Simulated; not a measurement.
**TaCuN2 (slab): how the settings move a single-point run**

Method: reference: DFT PBE, plane waves, PAW, scalar-relativistic, collinear spin.

## Step 1: The structure to begin with

It takes space group P1 (No. 1, triclinic). Conventional cell: a = 3.232 Å, b = 6.219 Å, c = 18.845 Å, α = 90.00°, β = 90.00°, γ = 104.97°. Ta (site symmetry 1) is surrounded by 3 N at 2.05 to 2.28 Å. Cu (site symmetry 1) has 2 N at 1.90 to 2.25 Å as nearest neighbours. N (site symmetry 1) is surrounded by 2 Ta at 2.05 to 2.07 Å and 1 Cu at 2.25 Å. Around N (site symmetry 1) lie 1 Cu at 1.90 Å and 1 Ta at 2.28 Å.

As a file:

```
Ta Cu N
1.0
     3.23170    0.00000    0.00000
    -1.60656    6.00802    0.00000
     0.00000    0.00000   18.84474
Ta Cu N
1 1 2
Cartesian
  2.1254 2.5961 10.3447
  -0.9492 5.7728 8.8576
  0.4981 1.9821 9.2216
  2.0308 3.9258 8.5000
```

## Step 2: The reference run

input.yaml

```yaml
crystal:
  lattice:
    - [3.231699, 0.0, 0.0]
    - [-1.606563, 6.008017, 0.0]
    - [0.0, 0.0, 18.8447448]
  atoms:
    - { symbol: Ta, position: [0.872497, 0.432104, 0.54894587], spin: 0.3 }
    - { symbol: Cu, position: [0.183954, 0.960849, 0.47003066] }
    - { symbol: "N", position: [0.318123, 0.329913, 0.48934608] }
    - { symbol: "N", position: [0.953252, 0.653435, 0.45105413], spin: -0.7 }
kpoints:
  mp_grid: { grid: [6, 3, 1], shift: [0.0, 0.5, 0.0] }
magnetization:
  spin_polarized: true
scf:
  occupations: { method: fermi_dirac }
hamiltonian:
  pseudopotentials: { kind: paw }
  xc: pbe
efield:
  axis: 3
  dipole_correction: true
  amplitude: 0.138
basis:
  ecutwfc: 420
output:
  forces: true
  stress: true
  eigenvalues: true
  write_density: true
  write_potential: true
  elf: true
  volumetric_format: npy
```

Command:

```sh
dft run input.yaml --threads 1 --pin off --max-ram 2560MiB --backend cpu --events-out ev --progress --plain --runs-dir out
```

What time and memory should one allow on 1 thread of AMD EPYC 9R45 (Zen 5), shared host?

About 12 s, with a peak of 0.73 GiB.
